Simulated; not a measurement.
# Te2Mo: further runs on the relaxed cell, part 4 of 4

Aim: for Te2Mo, relax it again with other functionals.

DFT PBE+D3(BJ), scalar-relativistic, plane waves, PAW. Earlier steps stand in the parts before. Steps at another level of theory say so in their titles or inputs.

## (5) The cell under r2SCAN

File input.yaml:

```yaml
crystal:
  lattice:
    - [3.4700314869, 0.0, 0.0]
    - [0.0, 6.3315784693, 0.0]
    - [0.0, 0.0, 13.2755758438]
  atoms:
    - { symbol: Mo, position: [0.0, 0.6046469252, 0.4987231235] }
    - { symbol: Mo, position: [0.5, 0.3953530748, 0.9987231235] }
    - { symbol: Mo, position: [0.0, 0.0331177332, 0.013351975] }
    - { symbol: Mo, position: [0.5, 0.9668822668, 0.513351975] }
    - { symbol: Te, position: [0.0, 0.8602226605, 0.6611848756] }
    - { symbol: Te, position: [0.5, 0.1397773395, 0.1611848756] }
    - { symbol: Te, position: [0.0, 0.6427067563, 0.1126540824] }
    - { symbol: Te, position: [0.5, 0.3572932437, 0.6126540824] }
    - { symbol: Te, position: [0.0, 0.2928197807, 0.8510049553] }
    - { symbol: Te, position: [0.5, 0.7071802193, 0.3510049553] }
    - { symbol: Te, position: [0.0, 0.2145244091, 0.3989019682] }
    - { symbol: Te, position: [0.5, 0.7854755909, 0.8989019682] }
basis:
  ecutwfc: 500
kpoints:
  mp_grid: { grid: [10, 6, 4] }
hamiltonian:
  xc: r2scan
scf:
  occupations: { method: gaussian, width: 0.1 }
output:
  forces: true
  stress: true
  eigenvalues: true
relax:
  adjacent_minimum: "off"
  f_tol: 0.005
  max_steps: 50
  cell: { stress_tol: 0.05 }
```

Run with:

```bash
$ dft run input.yaml --threads 8 --pin off --max-ram 22528MiB --backend cpu --events-out ev --progress --plain --runs-dir out
```

The program printed:

```text
Warning: RAYON_NUM_THREADS=8 ignored (pool sized by the plan → 8); use --threads N
Engine: dft, x86_64-unknown-linux-gnu
Pseudopotentials: kind: paw
Pseudopotential: Mo, paw, valence charge 14, recommended cutoff 500 eV (meta_gga), Mo.paw
Pseudopotential: Te, paw, valence charge 16, recommended cutoff 500 eV (meta_gga), Te.paw
Functional definition: r2SCAN
  parameter k0 = 0.174
  parameter k1 = 0.065
  parameter a1 = 4.9479
  exchange = r2scan_x(k0 = k0, k1 = k1, a1 = a1)
  correlation = r2scan_c
Crystal: 12 atoms, lattice volume = 291.675 Å³
Basis set: ecut = 500 eV, 7415 PW (Γ), exchange–correlation on 108×192×400 points (64 copies of the dense FFT grid, shifted against one another)
Bands: 111, of which v1, the nominal top of the filled ones, is band 92 counted from 1 (91 counted from 0)
Symmetry: 4 space group operations
Space group: Pmn21 (ITA 31), of the structure as read, at distance tolerance 6.6e-5 Å
k-points: 72 of 240 (time reversal used)
Non-local potential: Mo, projectors of the file, l = 0: 3, l = 1: 2, l = 2: 2, l = 3: 1
Non-local potential: Te, projectors of the file, l = 0: 2, l = 1: 2, l = 2: 2, l = 3: 2
PAW form: soft (Blöchl's): semilocal exchange-correlation on the pseudo side does not see the compensation charge
PAW frozen core: Mo, regenerated for the run's functional (the file was generated under x = pbe(κ = 0.804, μ = 0.2195149727645171), c = pbe(β = 0.06672455060314922))
PAW frozen core: Te, regenerated for the run's functional (the file was generated under x = pbe(κ = 0.804, μ = 0.2195149727645171), c = pbe(β = 0.06672455060314922))
PAW one-centre angular grid: Mo, 590 points (default); XC on 160 Gauss nodes
PAW one-centre angular grid: Te, 590 points (default); XC on 160 Gauss nodes
Initial density: superposition of atomic densities (neutral atoms: chi_scale 0, normalization atom), corrected by the library's trained network
Initial wavefunctions: pseudopotential atomic-orbital guess
Functional: x = r2scan, c = r2scan; τ floored in thin density (d = 2e-4 eV/Å³)
SCF iter   1: F=—  HF=-75831.952837 eV  |F-HF|=—  |Δ(HF+E_count)|=         —  Δρ=9.98e-3  dr2=6.20e-1  dr2_τ=1.03e-1  ethr=1.77e-3  ⟨swp⟩=6.7  Hψ=30293  notcnv=0  defer=23
preconditioner: auto → LDOS  [metal: Δε(μ)=0.002 eV  Ē_g=7.756 eV  σ=0.100 eV  W_gap=0.01  n_scr=84 (ndim 8)  ℏωp=18.4 eV  f_vac=0.011  D(μ)=3.22/eV (n_scr^D=14)  β→1.0]
SCF iter   2: F=—  HF=-75832.193886 eV  |F-HF|=—  |Δ(HF+E_count)|=   2.41e-1  Δρ=1.13e-2  dr2=1.20e0  dr2_τ=1.00e-1  ethr=3.37e-4  ⟨swp⟩=2.9  Hψ=13319  notcnv=0  defer=807
SCF iter   3: F=—  HF=-75832.059807 eV  |F-HF|=—  |Δ(HF+E_count)|=   1.34e-1  Δρ=1.66e-3  dr2=6.71e-3  dr2_τ=3.76e-4  ethr=3.37e-4  ⟨swp⟩=2.0  Hψ=9681  notcnv=0  defer=807
SCF iter   4: F=—  HF=-75832.062698 eV  |F-HF|=—  |Δ(HF+E_count)|=   2.89e-3  Δρ=4.43e-4  dr2=1.20e-3  dr2_τ=1.23e-4  ethr=3.65e-6  ⟨swp⟩=2.0  Hψ=10626  notcnv=0  defer=807
SCF iter   5: F=—  HF=-75832.062529 eV  |F-HF|=—  |Δ(HF+E_count)|=   1.69e-4  Δρ=1.56e-4  dr2=1.77e-4  dr2_τ=1.88e-5  ethr=6.54e-7  ⟨swp⟩=2.0  Hψ=13303  notcnv=0  defer=807
SCF iter   6: F=—  HF=-75832.062510 eV  |F-HF|=—  |Δ(HF+E_count)|=   1.89e-5  Δρ=3.95e-5  dr2=3.49e-6  dr2_τ=6.19e-7  ethr=9.60e-8  ⟨swp⟩=2.0  Hψ=9212  notcnv=0  defer=807
SCF iter   7: F=—  HF=-75832.062294 eV  |F-HF|=—  |Δ(HF+E_count)|=   2.16e-4  Δρ=1.59e-5  dr2=8.76e-7  dr2_τ=9.49e-8  ethr=1.90e-9  ⟨swp⟩=2.0  Hψ=14369  notcnv=0  defer=807
SCF iter   8: F=-75832.062294 eV  HF=-75832.062294 eV  |F-HF|=4.22e-8  |Δ(HF+E_count)|=   3.65e-7  Δρ=3.93e-6  dr2=2.54e-8  dr2_τ=2.03e-9  ethr=5.43e-11  ⟨swp⟩=10.0  Hψ=38735  notcnv=0
SCF 1 converged in 8 iterations: F = -75832.062294 eV  dr2 = 2.54e-8
relax step   1: F+E_penalty+E_count = -75832.06229425 eV  Δ(F+E_penalty+E_count) = +0.000e0 eV  max|allowed force component| = 3.081e-1 eV/Å  Δτ_max = 0.0000 Å  P = +3.171 GPa  Ω = 291.675 Å³  (8 SCF iters, dr2 threshold 1.00e-7 eV, accepted)
[... from here on, the SCF cycles and remarks between the steps are left out ...]
relax step   2: F+E_penalty+E_count = -75832.17203171 eV  Δ(F+E_penalty+E_count) = -1.097e-1 eV  max|allowed force component| = 3.021e-1 eV/Å  Δτ_max = 0.1610 Å  P = -1.334 GPa  Ω = 328.953 Å³  energy of the carried Pulay correction = -7.521e-3 eV  (8 SCF iters, dr2 threshold 1.20e-6 eV, accepted)
relax step   3: F+E_penalty+E_count = -75832.38334736 eV  Δ(F+E_penalty+E_count) = -2.113e-1 eV  max|allowed force component| = 1.793e-1 eV/Å  Δτ_max = 0.0386 Å  P = +0.108 GPa  Ω = 318.257 Å³  energy of the carried Pulay correction = -5.457e-3 eV  (8 SCF iters, dr2 threshold 1.20e-6 eV, accepted)
relax step   4: F+E_penalty+E_count = -75832.42959276 eV  Δ(F+E_penalty+E_count) = -4.625e-2 eV  max|allowed force component| = 1.474e-1 eV/Å  Δτ_max = 0.0466 Å  P = +0.297 GPa  Ω = 323.112 Å³  energy of the carried Pulay correction = -6.402e-3 eV  (7 SCF iters, dr2 threshold 1.20e-6 eV, accepted)
relax step   5: F+E_penalty+E_count = -75832.42560631 eV  Δ(F+E_penalty+E_count) = +3.986e-3 eV  max|allowed force component| = 3.235e-1 eV/Å  Δτ_max = 0.0527 Å  P = -1.241 GPa  Ω = 334.322 Å³  energy of the carried Pulay correction = -8.531e-3 eV  (8 SCF iters, dr2 threshold 1.20e-6 eV, rejected (line search))
relax step   6: F+E_penalty+E_count = -75832.45702393 eV  Δ(F+E_penalty+E_count) = -2.743e-2 eV  max|allowed force component| = 3.217e-2 eV/Å  Δτ_max = 0.0352 Å  P = +0.114 GPa  Ω = 327.235 Å³  energy of the carried Pulay correction = -7.194e-3 eV  (11 SCF iters, accepted)
relax step   7: F+E_penalty+E_count = -75832.45976618 eV  Δ(F+E_penalty+E_count) = -2.742e-3 eV  max|allowed force component| = 3.988e-2 eV/Å  Δτ_max = 0.0292 Å  P = +0.011 GPa  Ω = 330.253 Å³  energy of the carried Pulay correction = -7.767e-3 eV  (8 SCF iters, dr2 threshold 2.64e-7 eV, accepted)
relax step   8: F+E_penalty+E_count = -75832.45949747 eV  Δ(F+E_penalty+E_count) = +2.687e-4 eV  max|allowed force component| = 7.198e-2 eV/Å  Δτ_max = 0.0142 Å  P = -0.001 GPa  Ω = 330.800 Å³  energy of the carried Pulay correction = -7.870e-3 eV  (8 SCF iters, dr2 threshold 9.94e-8 eV, rejected (line search))
relax step   9: F+E_penalty+E_count = -75832.46010641 eV  Δ(F+E_penalty+E_count) = -3.402e-4 eV  max|allowed force component| = 5.173e-3 eV/Å  Δτ_max = 0.0069 Å  P = -0.011 GPa  Ω = 330.775 Å³  energy of the carried Pulay correction = -7.865e-3 eV  (10 SCF iters, accepted)
relax step  10: F+E_penalty+E_count = -75832.46026903 eV  Δ(F+E_penalty+E_count) = -1.626e-4 eV  max|allowed force component| = 9.544e-3 eV/Å  Δτ_max = 0.0140 Å  P = +0.007 GPa  Ω = 330.840 Å³  energy of the carried Pulay correction = -7.878e-3 eV  (10 SCF iters, dr2 threshold 1.67e-9 eV, accepted)
relax step  11: F+E_penalty+E_count = -75832.46054364 eV  Δ(F+E_penalty+E_count) = -2.746e-4 eV  max|allowed force component| = 1.145e-2 eV/Å  Δτ_max = 0.0392 Å  P = -0.006 GPa  Ω = 331.029 Å³  energy of the carried Pulay correction = -7.913e-3 eV  (10 SCF iters, dr2 threshold 5.69e-9 eV, accepted)
relax step  12: F+E_penalty+E_count = -75832.46074426 eV  Δ(F+E_penalty+E_count) = -2.006e-4 eV  max|allowed force component| = 5.268e-3 eV/Å  Δτ_max = 0.0391 Å  P = +0.007 GPa  Ω = 330.931 Å³  energy of the carried Pulay correction = -7.895e-3 eV  (10 SCF iters, dr2 threshold 8.19e-9 eV, accepted)
relax step  13: F+E_penalty+E_count = -75832.46081775 eV  Δ(F+E_penalty+E_count) = -7.350e-5 eV  max|allowed force component| = 1.506e-3 eV/Å  Δτ_max = 0.0312 Å  P = -0.003 GPa  Ω = 330.883 Å³  energy of the carried Pulay correction = -7.886e-3 eV  (10 SCF iters, dr2 threshold 1.73e-9 eV, accepted)
relax step  14: F+E_penalty+E_count = -75832.46084253 eV  Δ(F+E_penalty+E_count) = -2.478e-5 eV  max|allowed force component| = 1.073e-3 eV/Å  Δτ_max = 0.0223 Å  P = +0.001 GPa  Ω = 330.855 Å³  energy of the carried Pulay correction = -7.881e-3 eV  (11 SCF iters, accepted)
relax step  15: F+E_penalty+E_count = -75832.46084965 eV  Δ(F+E_penalty+E_count) = -7.119e-6 eV  max|allowed force component| = 2.011e-3 eV/Å  Δτ_max = 0.0219 Å  P = -0.003 GPa  Ω = 330.853 Å³  energy of the carried Pulay correction = -7.880e-3 eV  (11 SCF iters, accepted)
relax step  16: F+E_penalty+E_count = -75832.46084244 eV  Δ(F+E_penalty+E_count) = +7.213e-6 eV  max|allowed force component| = 3.121e-3 eV/Å  Δτ_max = 0.0129 Å  P = +0.003 GPa  Ω = 330.882 Å³  energy of the carried Pulay correction = -7.886e-3 eV  (11 SCF iters, accepted)
relax step  17: F+E_penalty+E_count = -75832.47203194 eV  Δ(F+E_penalty+E_count) = -1.119e-2 eV  max|allowed force component| = 2.896e-3 eV/Å  Δτ_max = 0.0000 Å  P = +0.014 GPa  Ω = 330.882 Å³  stress off target by 2.47e-2 GPa  SCF on the basis re-selected at this cell (its energy is not comparable with the rows above)  (7 SCF iters)
basis re-selected at this cell: Δ(F+E_penalty+E_count) = -1.119e-2 eV, ΔP = +0.011 GPa vs the last step (what re-selecting the basis moved, of the pressure what is left beyond the Pulay correction that the steps carried, after the strain that the cell walked since its last selection, with what the two solves' SCF thresholds leave and, on support functions, any second-order correction that the steps lacked; it is no measure of the basis error at this ecutwfc). The dense FFT grid was sized anew with the basis: this SCF ran on 27×48×120 points, the steps before it on 27×48×100, so part of this shift can come from that change (see relax.cell in the input reference). This SCF's stress stands 2.47e-2 GPa from its target on what of the cell is left free (relax.cell.stress_tol is 5.00e-2 GPa) and its largest allowed force component is 2.90e-3 eV/Å (relax.f_tol is 5.00e-3 eV/Å): within both
SCF converged after 7 iterations
Free energy (F): -75832.472032 eV
Harris-Foulkes:  -75832.472032 eV  (|F-HF|=0.00e0)
Internal energy: -75832.462433 eV  (E = F + TS)
E sigma→0 (E₀):  -75832.467232 eV
Entropy (-TS):   -0.009599 eV (-0.800 meV/atom)
Fermi energy:    10.899488 eV
--- Per-component energies (eV) ---
  E_band       = -2737.629551
  E_kinetic    = 3205.894441
  E_local      = -18054.802753  (includes V_loc(G=0)·N_el)
  E_nonlocal   = -1909.352905
  E_hartree    = 9765.168439
  E_xc         = -1635.522667
  E_vxc        = -1917.594107  (∫ρ·V_xc dr)
  E_paw        = -50363.688263  (= ΣΔE_a)
  E_vpaw       = -3714.146521  (= ΣTr[D̂ρ^β])
  E_aug_tail   = -0.000290  (compensation charges beyond the density's cutoff)
  E_vtau       = 122.035671  (kinetic-family band-sum trace: ∫τ·v_τ [+ j·A + Jᵃ·Aᵃ] dr)
  E_ewald      = -16841.552464
  E_core_change = 1.394029  (= ΣΔE_core)
  E_smearing   = -0.009599  (= −TS)
  E_closure    = 0.000000  (closes the sum)
  Σ components = -75832.472032   (vs F -75832.472032, Δ=0.00e0)
--- Forces (eV/Å), atoms counted from 1 ---
  atom   1  Mo     0.00000000    -0.00289582    -0.00099641
  atom   2  Mo     0.00000000     0.00289582    -0.00099641
  atom   3  Mo     0.00000000    -0.00270200     0.00055990
  atom   4  Mo     0.00000000     0.00270200     0.00055990
  atom   5  Te     0.00000000     0.00019858    -0.00017009
  atom   6  Te     0.00000000    -0.00019858    -0.00017009
  atom   7  Te     0.00000000     0.00027491     0.00164495
  atom   8  Te     0.00000000    -0.00027491     0.00164495
  atom   9  Te     0.00000000     0.00035665     0.00048819
  atom  10  Te     0.00000000    -0.00035665     0.00048819
  atom  11  Te     0.00000000     0.00070032    -0.00152639
  atom  12  Te     0.00000000    -0.00070032    -0.00152639
  max |Σ_I F_I| component: 3.08e-7 eV/Å
--- Stress (GPa, compression-positive) ---
        0.013434      -0.000000      -0.000000
       -0.000000       0.003001      -0.000000
       -0.000000      -0.000000       0.024653
  P = ⅓ Tr σ = 0.0137 GPa (0.137 kbar)
--- Band table (eV; the first three rows and the last of 72) ---
  k-point 0: bands = ["-52.1626", "-52.1626", "-52.0958", "-52.0958", "-26.9649", "-26.9648", "-26.9531", "-26.9530", "-26.9457", "-26.9457", "-26.9444", "-26.9444", "-26.9148", "-26.9148", "-26.9059", "-26.9058", "-26.8960", "-26.8956", "-26.8771", "-26.8767", "-26.8677", "-26.8677", "-26.8639", "-26.8638", "-26.7847", "-26.7847", "-26.7808", "-26.7808", "-26.7713", "-26.7713", "-26.7685", "-26.7685", "-26.7171", "-26.7171", "-26.7042", "-26.7042", "-26.6743", "-26.6742", "-26.6637", "-26.6637", "-26.6494", "-26.6494", "-26.6456", "-26.6456", "-25.6728", "-25.6728", "-25.5803", "-25.5803", "-25.5502", "-25.5502", "-25.4034", "-25.4034", "-25.3706", "-25.3705", "-25.2186", "-25.2186", "-2.5311", "-2.4052", "-1.5382", "-1.3311", "-0.6302", "-0.5421", "-0.3975", "-0.2954", "4.9766", "5.1194", "5.3201", "5.9146", "6.0538", "6.1400", "6.7028", "6.7565", "7.6242", "8.1899", "8.2209", "8.2776", "8.2864", "8.3576", "8.5403", "9.0119", "9.1465", "9.1566", "9.4582", "9.6408", "9.8440", "10.1312", "10.1687", "10.1841", "10.4952", "10.6703", "10.8687", "10.9562", "11.5814", "11.7513", "11.8988", "11.9278", "12.3264", "12.8862", "12.9490", "13.0904", "13.1791", "13.5679", "14.1607", "14.2136", "14.2937", "14.3821", "14.4117", "14.4868", "15.7534", "15.9081", "16.2064"]
[... 3 lines left out ...]
--- Relaxed structure (16 steps of the walk, 14 accepted, 1 SCFs on fresh bases) ---
  F+E_penalty+E_count = -75832.47203194 eV   max|allowed force component| = 2.896e-3 eV/Å   (the final SCF, on the basis selected at the relaxed cell)
  cell:  # Å, volume = 330.8823 Å³
    - [3.4958250047452055, 9.400161878374905e-34, 7.597669814462211e-17]
    - [1.715196613683304e-33, 6.342898443574973, 5.6311312610038115e-34]
    - [2.9067010555616225e-16, 1.180693100532861e-33, 14.922311233580269]
  atoms:
    - { symbol: Mo, position: [2.945766660931859e-19, 0.5686619161343578, 0.4991854799294102] }
    - { symbol: Mo, position: [0.49999999999999994, 0.4313380838656421, 0.9991854799294101] }
    - { symbol: Mo, position: [-3.803476721965812e-19, 0.07101280290291156, 0.012754995633020306] }
    - { symbol: Mo, position: [0.49999999999999994, 0.9289871970970883, 0.5127549956330203] }
    - { symbol: Te, position: [-1.1227619583680626e-17, 0.8278191391732789, 0.6435624271884056] }
    - { symbol: Te, position: [0.5, 0.17218086082672082, 0.1435624271884052] }
    - { symbol: Te, position: [-5.51510821071618e-18, 0.6791657616041978, 0.10399777647483537] }
    - { symbol: Te, position: [0.49999999999999994, 0.3208342383958022, 0.6039977764748351] }
    - { symbol: Te, position: [1.1067275838049647e-17, 0.3301440605430329, 0.8683757342134927] }
    - { symbol: Te, position: [0.49999999999999994, 0.6698559394569671, 0.36837573421349296] }
    - { symbol: Te, position: [5.761222962450547e-18, 0.17680479861753481, 0.40794456656083605] }
    - { symbol: Te, position: [0.49999999999999994, 0.8231952013824652, 0.9079445665608359] }
```

Wall time 31 min (8 threads of Intel Xeon at 2.50GHz (Skylake/Cascade Lake), shared host); peak memory 4.2 GiB.

Step by step:

| step | E - E(step 1) (eV/cell) | largest force component (eV/Å) | pressure (GPa) | volume (Å³) |
| --- | --- | --- | --- | --- |
| 1 | 0.0000 | 0.3081 | 3.17 | 291.67 |
| 2 | -0.1097 | 0.3021 | -1.33 | 328.95 |
| 3 | -0.3211 | 0.1793 | 0.11 | 318.26 |
| 4 | -0.3673 | 0.1474 | 0.30 | 323.11 |
| 5 | -0.3633 | 0.3235 | -1.24 | 334.32 |
| 6 | -0.3947 | 0.0322 | 0.11 | 327.24 |
| 7 | -0.3975 | 0.0399 | 0.01 | 330.25 |
| 8 | -0.3972 | 0.0720 | 0.00 | 330.80 |
| 9 | -0.3978 | 0.0052 | -0.01 | 330.77 |
| 10 | -0.3980 | 0.0095 | 0.01 | 330.84 |
| 11 | -0.3982 | 0.0114 | -0.01 | 331.03 |
| 12 | -0.3984 | 0.0053 | 0.01 | 330.93 |
| 13 | -0.3985 | 0.0015 | 0.00 | 330.88 |
| 14 | -0.3985 | 0.0011 | 0.00 | 330.85 |
| 15 | -0.3986 | 0.0020 | 0.00 | 330.85 |
| 16 | -0.3985 | 0.0031 | 0.00 | 330.88 |
| 17 | -0.4097 | 0.0029 | 0.01 | 330.88 |

Step 1 is the start. Step 17 repeats the geometry before it on a plane-wave basis chosen anew for that cell, so its energy need not be comparable with the rows above. Steps 5, 8 were tried and not accepted.

|  | before | after | change |
| --- | --- | --- | --- |
| a (Å) | 3.470 | 3.496 | +0.7 % |
| b (Å) | 6.332 | 6.343 | +0.2 % |
| c (Å) | 13.276 | 14.922 | +12.4 % |
| volume (Å³/atom) | 24.31 | 27.57 | +13.4 % |
| shortest distance (Å) | 2.696 | 2.698 | 0.0 % |
| space group (0.01 Å) | Pmn2_1 | Pmn2_1 | same |

The run keeps the 4 symmetry operations of the start, so it could not have lowered the symmetry.

## (6) Relaxed cells side by side

Lengths are those of the vectors of the cell that was run.

```csv
functional,a (Å),b (Å),c (Å),volume (Å³/atom),against the listed cell,gap on the mesh (eV)
PBE+D3(BJ),3.470,6.332,13.276,24.31,-3.6 %,0.00
PBEsol,3.451,6.321,13.652,24.81,-1.6 %,0.00
PBE,3.470,6.370,15.767,29.04,+15.2 %,0.00
LDA,3.440,6.293,13.336,24.06,-4.6 %,0.00
r2SCAN,3.496,6.343,14.922,27.57,+9.4 %,0.00
```

## (7) What this shows

The summary covers parts 1 to 4.

The volumes rise in the order LDA, PBE+D3(BJ), PBEsol, r2SCAN, PBE, over 20.7 %. The runs treat Te without spin-orbit coupling. 
